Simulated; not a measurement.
# SrCl3O: from a guess to a relaxed structure, part 2 of 2

The task: take a trial cell of SrCl3O to zero force and stress.

DFT PBE, scalar-relativistic, plane waves, PAW.

### 5 Relaxation repeated from the relaxed cell

input.yaml reads:

```yaml
crystal:
  lattice:
    - [4.6993726593, 0.0, 0.0]
    - [0.0, 4.6993726593, 0.0]
    - [0.0, 0.0, 4.6993726593]
  atoms:
    - { symbol: Sr, position: [0.0, 0.0, 0.0] }
    - { symbol: Cl, position: [0.5, 0.5, 0.0] }
    - { symbol: Cl, position: [0.0, 0.5, 0.5] }
    - { symbol: Cl, position: [0.5, 0.0, 0.5] }
    - { symbol: O, position: [0.5, 0.5, 0.5], spin: 0.49 }
basis:
  ecutwfc: 420
kpoints:
  mp_grid: { grid: [8, 8, 8] }
hamiltonian:
  xc: pbe
scf:
  occupations: { method: gaussian, width: 0.1 }
output:
  forces: true
  stress: true
  eigenvalues: true
  populations: true
magnetization:
  spin_polarized: true
relax:
  adjacent_minimum: "off"
  f_tol: 0.01
  max_steps: 80
  cell: { stress_tol: 0.05 }
```

On the command line:

```
dft run input.yaml --threads 1 --pin off --max-ram 2048MiB --backend cpu --events-out ev --progress --plain --runs-dir out
```

Output, shortened:

```text
Warning: RAYON_NUM_THREADS=1 ignored (pool sized by the plan → 1); use --threads N
[...]
Pseudopotentials: kind: paw
Pseudopotential: Sr, paw, valence charge 10, recommended cutoff 420 eV (normal), Sr.paw
Pseudopotential: Cl, paw, valence charge 7, recommended cutoff 420 eV (normal), Cl.paw
Pseudopotential: O, paw, valence charge 6, recommended cutoff 420 eV (normal), O.paw
Functional definition: PBE
[...]
Crystal: 5 atoms, lattice volume = 103.781 Å³
[...]
    - [0.0, 0.0, 4.6993726593]
  atoms:
    - { symbol: Sr, position: [0.0, 0.0, 0.0] }
    - { symbol: Cl, position: [0.5, 0.5, 0.0] }
    - { symbol: Cl, position: [0.0, 0.5, 0.5] }
    - { symbol: Cl, position: [0.5, 0.0, 0.5] }
    - { symbol: O, position: [0.5, 0.5, 0.5] }
--- Löwdin populations: 5 sites ---
  site symbol       q [e]    m [muB]
     0     Sr      8.3470    -0.0020
     1     Cl      7.3482     0.0933
     2     Cl      7.3482     0.0933
     3     Cl      7.3482     0.0933
     4      O      6.3671     0.4502
  spilling = 0.006526 (of n_electrons = 37.000000)
```

It took 28 s on 1 thread of Arm Neoverse V1, shared host; peak memory 0.43 GiB.

Relaxation path:

| step | E - E(step 1) (eV/cell) | largest force component (eV/Å) | pressure (GPa) | volume (Å³) |
| --- | --- | --- | --- | --- |
| 1 | 0.0000 | 0.0000 | 0.00 | 103.78 |
| 2 | 0.0000 | 0.0000 | 0.00 | 103.78 |

Step 1 is the start. Step 2 repeats the geometry before it on a plane-wave basis chosen anew for that cell, so its energy need not be comparable with the rows above.

|  | before | after | change |
| --- | --- | --- | --- |
| a (Å) | 4.699 | 4.699 | 0.0 % |
| b (Å) | 4.699 | 4.699 | 0.0 % |
| c (Å) | 4.699 | 4.699 | 0.0 % |
| volume (Å³/atom) | 20.76 | 20.76 | 0.0 % |
| shortest distance (Å) | 2.350 | 2.350 | 0.0 % |
| space group (0.01 Å) | Pm-3m | Pm-3m | same |

Forces and stress were held to the start's 48 operations: a distortion of lower symmetry was not tested.

By site:

| atom | moment in the atom's sphere (μB) | Löwdin electrons |
| --- | --- | --- |
| Sr1 | 0.00 | 8.35 |
| Cl2 | 0.08 | 7.35 |
| Cl3 | 0.08 | 7.35 |
| Cl4 | 0.08 | 7.35 |
| O5 | 0.44 | 6.37 |

The Löwdin counts miss 0.24 of the 37 electrons, which the atomic orbitals do not span, so they are no charges.

### 6 Changed: xc revpbe, scf.algorithm density_mixing

Edit input.yaml of step 5 so:

```diff
@@ -16,10 +16,10 @@
 hamiltonian:
-  xc: pbe
+  xc: revpbe
 scf:
   occupations: { method: gaussian, width: 0.1 }
+  algorithm: density_mixing
 output:
   forces: true
+  eigenvalues: true
   stress: true
-  eigenvalues: true
-  populations: true
 magnetization:
```

On the command line:

```
dft run input.yaml --threads 1 --pin off --max-ram 2048MiB --backend cpu --events-out ev --progress --plain --runs-dir out
```

Output:

```text
Warning: RAYON_NUM_THREADS=1 ignored (pool sized by the plan → 1); use --threads N
Engine: dft, aarch64-unknown-linux-gnu
Pseudopotentials: kind: paw
Pseudopotential: Sr, paw, valence charge 10, recommended cutoff 420 eV (normal), Sr.paw
Pseudopotential: Cl, paw, valence charge 7, recommended cutoff 420 eV (normal), Cl.paw
Pseudopotential: O, paw, valence charge 6, recommended cutoff 420 eV (normal), O.paw
Functional definition: revPBE
  parameter kappa = 1.245
  parameter beta = 0.06672455060314922
  exchange = pbe_x(kappa = kappa, mu = beta*pi^2/3)
  correlation = pbe_c(beta = beta)
Crystal: 5 atoms, lattice volume = 103.781 Å³
Basis set: ecut = 420 eV, 2007 PW (Γ), exchange–correlation on 64×64×64 points (8 copies of the dense FFT grid, shifted against one another)
Bands: 24, of which v1, the nominal top of the filled ones, is band 19 counted from 1 (18 counted from 0)
Symmetry: 48 space group operations
Space group: Pm-3m (ITA 221), of the structure as read, at distance tolerance 4.7e-5 Å
Magnetic group: BNS 221.92 (UNI 1594), of the structure as read, at distance tolerance 4.7e-5 Å
k-points: 35 of 512
Non-local potential: Sr, projectors of the file, l = 0: 3, l = 1: 2, l = 2: 2
Non-local potential: Cl, projectors of the file, l = 0: 2, l = 1: 2, l = 2: 2
Non-local potential: O, projectors of the file, l = 0: 2, l = 1: 2, l = 2: 1
PAW form: soft (Blöchl's): semilocal exchange-correlation on the pseudo side does not see the compensation charge
PAW frozen core: Sr, regenerated for the run's functional, and the local potential with it (the file was generated under x = pbe(κ = 0.804, μ = 0.2195149727645171), c = pbe(β = 0.06672455060314922))
PAW frozen core: Cl, regenerated for the run's functional, and the local potential with it (the file was generated under x = pbe(κ = 0.804, μ = 0.2195149727645171), c = pbe(β = 0.06672455060314922))
PAW frozen core: O, regenerated for the run's functional, and the local potential with it (the file was generated under x = pbe(κ = 0.804, μ = 0.2195149727645171), c = pbe(β = 0.06672455060314922))
PAW one-centre angular grid: Sr, 110 points (default); XC on 64 Gauss nodes
PAW one-centre angular grid: Cl, 110 points (default); XC on 64 Gauss nodes
PAW one-centre angular grid: O, 110 points (default); XC on 64 Gauss nodes
Initial density: superposition of atomic densities (chi_scale 0.1, normalization cell, long waves kept (reshape's long-wave potential 0.01 eV rms))
Starting moments: Σ|m| = 0.49 μB on 1 of 5 sites
Initial wavefunctions: pseudopotential atomic-orbital guess
Functional: x = revpbe(κ = 1.245, μ = 0.2195149727645171), c = pbe(β = 0.06672455060314922)
SCF iter   1: F=—  HF=-7368.440727 eV  |F-HF|=—  |Δ(HF+E_count)|=         —  Δρ=4.49e-2 (↑4.49e-2 ↓3.70e-2)  dr2=1.34e1  dr2_m=2.49e-2  M=0.264 μB ∫|m|=0.333 μB  β_m=0.30  ethr=3.10e-3  ⟨swp⟩=7.9  Hψ=10053  notcnv=0
preconditioner: auto → Kerker (q_TF=auto, 2.297 Å⁻¹)  [metal: Δε(μ)=0.053 eV  Ē_g=8.446 eV  σ=0.100 eV  W_gap=0.28  n_scr=18 (ndim 8)  ℏωp=19.6 eV  f_vac=0.000  D(μ)=3.95/eV (n_scr^D=26)]
spin=Collinear: Kerker preconditioning applied to the charge; magnetization (m = ρ↑ − ρ↓) channel mixes plain (no charge-response kernel on spin).
SCF iter   2: F=—  HF=-7366.904632 eV  |F-HF|=—  |Δ(HF+E_count)|=    1.54e0  Δρ=1.82e-2 (↑1.57e-2 ↓1.82e-2)  dr2=2.53e0  dr2_m=1.41e-2  M=0.644 μB ∫|m|=0.645 μB  β_m=1.00  ethr=3.10e-3  ⟨swp⟩=2.8  Hψ=3740  notcnv=0  defer=26
SCF iter   3: F=—  HF=-7366.435525 eV  |F-HF|=—  |Δ(HF+E_count)|=   4.69e-1  Δρ=1.16e-2 (↑1.07e-2 ↓1.16e-2)  dr2=1.36e0  dr2_m=2.64e-3  M=0.707 μB ∫|m|=0.713 μB  β_m=1.00  ethr=3.10e-3  ⟨swp⟩=2.9  Hψ=2617  notcnv=0  defer=43
SCF iter   4: F=—  HF=-7365.906227 eV  |F-HF|=—  |Δ(HF+E_count)|=   5.29e-1  Δρ=5.30e-3 (↑5.30e-3 ↓5.23e-3)  dr2=2.25e-1  dr2_m=3.48e-4  M=0.727 μB ∫|m|=0.737 μB  β_m=1.00  ethr=3.10e-3  ⟨swp⟩=3.7  Hψ=3637  notcnv=0  defer=43
SCF iter   5: F=—  HF=-7365.844415 eV  |F-HF|=—  |Δ(HF+E_count)|=   6.18e-2  Δρ=4.67e-3 (↑4.60e-3 ↓4.67e-3)  dr2=6.51e-2  dr2_m=2.26e-4  M=0.726 μB ∫|m|=0.738 μB  β_m=0.30  ethr=6.09e-4  ⟨swp⟩=3.1  Hψ=3900  notcnv=0  defer=50
SCF iter   6: F=—  HF=-7365.838680 eV  |F-HF|=—  |Δ(HF+E_count)|=   5.74e-3  Δρ=1.90e-3 (↑1.70e-3 ↓1.90e-3)  dr2=1.23e-2  dr2_m=1.49e-4  M=0.726 μB ∫|m|=0.739 μB  β_m=0.30  ethr=1.76e-4  ⟨swp⟩=2.9  Hψ=3251  notcnv=0  defer=50
SCF iter   7: F=—  HF=-7365.844580 eV  |F-HF|=—  |Δ(HF+E_count)|=   5.90e-3  Δρ=9.69e-4 (↑9.19e-4 ↓9.69e-4)  dr2=7.05e-3  dr2_m=1.24e-5  M=0.729 μB ∫|m|=0.742 μB  β_m=1.00  ethr=3.31e-5  ⟨swp⟩=2.2  Hψ=3245  notcnv=0  defer=50
SCF iter   8: F=—  HF=-7365.844251 eV  |F-HF|=—  |Δ(HF+E_count)|=   3.29e-4  Δρ=4.25e-4 (↑4.25e-4 ↓4.22e-4)  dr2=1.12e-3  dr2_m=2.41e-6  M=0.730 μB ∫|m|=0.743 μB  β_m=0.30  ethr=1.90e-5  ⟨swp⟩=2.6  Hψ=2836  notcnv=0  defer=50
SCF iter   9: F=—  HF=-7365.844545 eV  |F-HF|=—  |Δ(HF+E_count)|=   2.94e-4  Δρ=3.08e-4 (↑3.08e-4 ↓2.93e-4)  dr2=3.69e-4  dr2_m=4.12e-6  M=0.730 μB ∫|m|=0.744 μB  β_m=0.30  ethr=3.03e-6  ⟨swp⟩=2.0  Hψ=2862  notcnv=0  defer=50
SCF iter  10: F=—  HF=-7365.844735 eV  |F-HF|=—  |Δ(HF+E_count)|=   1.90e-4  Δρ=7.25e-5 (↑7.25e-5 ↓6.56e-5)  dr2=8.47e-6  dr2_m=1.59e-6  M=0.731 μB ∫|m|=0.744 μB  β_m=1.00  ethr=9.96e-7  ⟨swp⟩=2.5  Hψ=2840  notcnv=0  defer=50
SCF iter  11: F=—  HF=-7365.844676 eV  |F-HF|=—  |Δ(HF+E_count)|=   5.93e-5  Δρ=4.90e-5 (↑4.85e-5 ↓4.90e-5)  dr2=6.00e-6  dr2_m=3.13e-7  M=0.731 μB ∫|m|=0.745 μB  β_m=1.00  ethr=2.29e-8  ⟨swp⟩=2.1  Hψ=2825  notcnv=0  defer=50
SCF iter  12: F=—  HF=-7365.844716 eV  |F-HF|=—  |Δ(HF+E_count)|=   3.97e-5  Δρ=1.89e-5 (↑1.89e-5 ↓1.72e-5)  dr2=4.01e-7  dr2_m=1.83e-7  M=0.731 μB ∫|m|=0.745 μB  β_m=0.30  ethr=1.62e-8  ⟨swp⟩=2.0  Hψ=2911  notcnv=0  defer=50
Mixer restart at iter 12: flushing history
spin-set hold released at iteration 12 (settled: charge residual and site-moment steps within their bounds): the magnetisation degrees of freedom join the quasi-Newton model from the next iteration; the mixer history was flushed
SCF iter  13: F=—  HF=-7365.844727 eV  |F-HF|=—  |Δ(HF+E_count)|=   1.16e-5  Δρ=2.15e-5 (↑2.08e-5 ↓2.15e-5)  dr2=3.04e-7  dr2_m=3.44e-7  M=0.731 μB ∫|m|=0.745 μB  β_m=0.65  ethr=1.08e-9  ⟨swp⟩=2.0  Hψ=2810  notcnv=0  defer=50
SCF iter  14: F=—  HF=-7365.844740 eV  |F-HF|=—  |Δ(HF+E_count)|=   1.30e-5  Δρ=2.14e-5 (↑2.14e-5 ↓1.41e-5)  dr2=7.92e-8  dr2_m=2.88e-7  M=0.732 μB ∫|m|=0.746 μB  β_m=0.82  ethr=8.21e-10  ⟨swp⟩=2.0  Hψ=2938  notcnv=0  defer=50
SCF iter  15: F=—  HF=-7365.844740 eV  |F-HF|=—  |Δ(HF+E_count)|=   2.86e-7  Δρ=1.64e-5 (↑4.65e-6 ↓1.64e-5)  dr2=4.74e-7  dr2_m=3.48e-8  M=0.732 μB ∫|m|=0.746 μB  β_m=0.82  ethr=2.14e-10  ⟨swp⟩=9.8  Hψ=7372  notcnv=0
iter 16 did not close the SCF: its close was put off until two iterations running show no level that it waits for move by more than its bar (scf_convergence_deferred on its scf_iter line)
SCF iter  16: F=-7365.844740 eV  HF=-7365.844740 eV  |F-HF|=3.35e-9  |Δ(HF+E_count)|=   5.68e-8  Δρ=1.20e-6 (↑1.20e-6 ↓7.49e-7)  dr2=3.84e-9  dr2_m=2.71e-10  M=0.732 μB ∫|m|=0.746 μB  β_m=0.91  ethr=2.14e-10  ⟨swp⟩=1.9  Hψ=5490  notcnv=0
SCF iter  17: F=-7365.844740 eV  HF=-7365.844740 eV  |F-HF|=7.94e-10  |Δ(HF+E_count)|=   3.48e-9  Δρ=3.58e-7 (↑3.58e-7 ↓3.48e-7)  dr2=1.23e-9  dr2_m=4.12e-12  M=0.732 μB ∫|m|=0.746 μB  ethr=1.04e-11  ⟨swp⟩=1.2  Hψ=4727  notcnv=0
SCF 1 converged in 17 iterations: F = -7365.844740 eV  dr2 = 1.23e-9
relax step   1: F+E_penalty+E_count = -7365.84474035 eV  Δ(F+E_penalty+E_count) = +0.000e0 eV  max|allowed force component| = 4.707e-30 eV/Å  Δτ_max = 0.0000 Å  P = +2.007 GPa  Ω = 103.781 Å³  (17 SCF iters, dr2 threshold 1.00e-7 eV, accepted)
[... 17 lines left out ...]
relax step   2: F+E_penalty+E_count = -7365.86995441 eV  Δ(F+E_penalty+E_count) = -2.521e-2 eV  max|allowed force component| = 8.257e-30 eV/Å  Δτ_max = 0.0000 Å  P = +0.189 GPa  Ω = 107.969 Å³  energy of the carried Pulay correction = -2.659e-3 eV  (7 SCF iters, dr2 threshold 5.00e-7 eV, accepted)
[... 12 lines left out ...]
relax step   3: F+E_penalty+E_count = -7365.86995713 eV  Δ(F+E_penalty+E_count) = -2.718e-6 eV  max|allowed force component| = 8.428e-30 eV/Å  Δτ_max = 0.0000 Å  P = +0.013 GPa  Ω = 108.422 Å³  energy of the carried Pulay correction = -2.941e-3 eV  (6 SCF iters, dr2 threshold 8.89e-8 eV, accepted)
[... 11 lines left out ...]
relax step   4: F+E_penalty+E_count = -7365.87375061 eV  Δ(F+E_penalty+E_count) = -3.793e-3 eV  max|allowed force component| = 6.876e-30 eV/Å  Δτ_max = 0.0000 Å  P = +0.074 GPa  Ω = 108.422 Å³  stress off target by 7.42e-2 GPa  SCF on the basis re-selected at this cell (its energy is not comparable with the rows above)  (6 SCF iters)
[... 13 lines left out ...]
relax step   5: F+E_penalty+E_count = -7365.87367820 eV  Δ(F+E_penalty+E_count) = +7.242e-5 eV  max|allowed force component| = 7.613e-30 eV/Å  Δτ_max = 0.0000 Å  P = +0.003 GPa  Ω = 108.615 Å³  energy of the carried Pulay correction = -1.186e-4 eV  (6 SCF iters, dr2 threshold 1.38e-8 eV, accepted)
[... 9 lines left out ...]
relax step   6: F+E_penalty+E_count = -7365.87382448 eV  Δ(F+E_penalty+E_count) = -1.463e-4 eV  max|allowed force component| = 7.192e-30 eV/Å  Δτ_max = 0.0000 Å  P = +0.004 GPa  Ω = 108.615 Å³  stress off target by 3.74e-3 GPa  SCF on the basis re-selected at this cell (its energy is not comparable with the rows above)  (5 SCF iters)
basis re-selected at this cell: Δ(F+E_penalty+E_count) = -1.463e-4 eV, ΔP = +0.001 GPa vs the last step (what re-selecting the basis moved, of the pressure what is left beyond the Pulay correction that the steps carried, after the strain that the cell walked since its last selection, with what the two solves' SCF thresholds leave and, on support functions, any second-order correction that the steps lacked; it is no measure of the basis error at this ecutwfc). This SCF's stress stands 3.74e-3 GPa from its target on what of the cell is left free (relax.cell.stress_tol is 5.00e-2 GPa) and its largest allowed force component is 7.19e-30 eV/Å (relax.f_tol is 1.00e-2 eV/Å): within both
SCF converged after 5 iterations
Magnetization: 0.7356 μB (18.8678 up, 18.1322 down)
Absolute magnetization: 0.7496 μB (∫|ρ↑−ρ↓|, with the PAW one-centre terms)
Spin contamination: 0.0046 ħ² per cell (⟨S²⟩ above its minimum at these occupations)
Per-site moments (μB) at R_I (Å): [(-0.0008216039246029187, 1.3916770392845188), (0.07610543821739127, 0.9840642716997006), (0.07610543821739132, 0.9840642716997006), (0.07610543821739126, 0.9840642716997006), (0.4632757398805772, 0.9840642716997006)]
Free energy (F): -7365.873824 eV
Harris-Foulkes:  -7365.873824 eV  (|F-HF|=1.96e-10)
Internal energy: -7365.871978 eV  (E = F + TS)
E sigma→0 (E₀):  -7365.872901 eV
Entropy (-TS):   -0.001846 eV (-0.369 meV/atom)
Fermi energy:    5.980328 eV
--- Per-component energies (eV) ---
  E_band       = -151.952550
  E_kinetic    = 892.626864
  E_local      = -1629.087277  (includes V_loc(G=0)·N_el)
  E_nonlocal   = 332.943017
  E_hartree    = 465.952660
  E_xc         = -567.136269
  E_vxc        = -618.830383  (∫ρ·V_xc dr)
  E_paw        = -4840.024476  (= ΣΔE_a)
  E_vpaw       = -61.512640  (= ΣTr[D̂ρ^β])
  E_aug_tail   = 0.002413  (compensation charges beyond the density's cutoff)
  E_ewald      = -2020.991999
  E_core_change = -0.156911  (= ΣΔE_core)
  E_smearing   = -0.001846  (= −TS)
  E_closure    = 0.000000  (closes the sum)
  Σ components = -7365.873824   (vs F -7365.873824, Δ=0.00e0)
--- Forces (eV/Å), atoms counted from 1 ---
  atom   1  Sr    -0.00000000    -0.00000000    -0.00000000
  atom   2  Cl    -0.00000000    -0.00000000    -0.00000000
  atom   3  Cl     0.00000000    -0.00000000     0.00000000
  atom   4  Cl     0.00000000     0.00000000    -0.00000000
  atom   5  O      0.00000000     0.00000000     0.00000000
  max |Σ_I F_I| component: 8.74e-30 eV/Å
--- Stress (GPa, compression-positive) ---
        0.003740      -0.000000       0.000000
       -0.000000       0.003740      -0.000000
        0.000000      -0.000000       0.003740
  P = ⅓ Tr σ = 0.0037 GPa (0.037 kbar)
--- Band table (eV; the first three rows and the last of 70) ---
  k-point 0 ↑: bands = ["-30.1440", "-12.5309", "-12.0485", "-12.0485", "-12.0485", "-8.7161", "-8.7161", "-8.6552", "0.0459", "0.0459", "0.0459", "3.1343", "3.1343", "3.1343", "3.2873", "3.2873", "3.2873", "6.8041", "6.8041", "6.8041", "8.5469", "8.8117", "8.8117", "9.8812"]
  k-point 1 ↑: bands = ["-30.1439", "-12.5188", "-12.0478", "-12.0478", "-12.0464", "-8.7733", "-8.7134", "-8.6543", "0.0697", "0.0697", "0.2538", "3.0569", "3.0818", "3.0818", "3.1988", "3.2481", "3.2481", "6.4973", "6.8027", "6.8027", "8.8102", "8.9561", "9.0132", "9.9187"]
  k-point 2 ↑: bands = ["-30.1435", "-12.4924", "-12.0461", "-12.0461", "-12.0352", "-8.9370", "-8.7067", "-8.6249", "0.1301", "0.1301", "0.8131", "2.8833", "2.9406", "2.9406", "3.0312", "3.1709", "3.1709", "5.6972", "6.8003", "6.8003", "9.3386", "9.5081", "9.5139", "10.0148"]
  k-point 34 ↓: bands = ["-30.1416", "-12.0748", "-12.0748", "-12.0748", "-11.2384", "-9.0218", "-9.0218", "-9.0218", "1.5130", "1.5130", "1.5130", "2.8799", "4.0652", "4.0652", "4.0652", "4.0853", "4.0853", "4.0853", "4.1939", "4.1939", "9.5702", "10.0635", "10.0635", "10.0635"]
--- Relaxed structure (4 steps of the walk, 4 accepted, 2 SCFs on fresh bases) ---
  F+E_penalty+E_count = -7365.87382448 eV   max|allowed force component| = 7.192e-30 eV/Å   (the final SCF, on the basis selected at the relaxed cell)
  cell:  # Å, volume = 108.6147 Å³
    - [4.771220711271275, 1.3481509610710651e-33, 6.419766481290786e-34]
    - [8.345696425678021e-34, 4.771220711271275, -1.2839532962581572e-34]
    - [-1.2839532962581572e-34, -1.2839532962581572e-34, 4.771220711271275]
  atoms:
    - { symbol: Sr, position: [-7.513495567807469e-36, 6.670361832212738e-36, 4.685262150950466e-36] }
    - { symbol: Cl, position: [0.5, 0.5, -2.9989946797574337e-36] }
    - { symbol: Cl, position: [1.297785598074337e-35, 0.5, 0.5] }
    - { symbol: Cl, position: [0.5, -1.1419659456738683e-35, 0.5] }
    - { symbol: O, position: [0.5, 0.5, 0.5] }
```

Wall time 72 s (1 thread of Arm Neoverse V1, shared host); peak memory 0.44 GiB.

| run | ending | energy change | pressure (GPa) | gap (eV) | abs. moment (μB) | force (eV/Å) | cycles | time |
| --- | --- | --- | --- | --- | --- | --- | --- | --- |
| step 5 | converged | - | 0.0 | 0.00 | 0.74 | 0.00 | - | 28 s |
| variant | converged | not comparable | 0.0 | 0.00 | 0.75 | 0.00 | - | 72 s |

A change of functional puts the total energy on another scale; the final volume goes from 103.78 to 108.61 Å³. Cost: 72 s against 28 s.

### 7 Results

This closing draws on all 2 parts. Changes of volume or cell count from the first structure of part 1.

| quantity | value |
| --- | --- |
| symmetry at the end (tolerance 0.05 Å) | space group Pm-3m (No. 221) |
| conventional cell | a = 4.699 Å, b = 4.699 Å, c = 4.699 Å, α = 90.00°, β = 90.00°, γ = 90.00° |
| volume | 20.76 Å³/atom |
| energy over the elements (uncorrected; H, N, O, F and Cl as molecules) | -0.88 eV/atom |
| gap on the mesh | none (metal) |
| total moment | 0.73 μB/cell |

In words: The space group Pm-3m (No. 221) is kept, and the volume per atom shrinks by 11.5 % from the first guess. A negative formation energy is needed for stability but isn't enough; other structures and compounds were not set against it here. No finished test with a distortion of lower symmetry is shown, so the end may be a saddle point. An odd count of electrons in a cell without spin polarisation forces a partly filled band, so those cells are metals by count; spin or a larger cell could change that. Other magnetic orders were not searched.
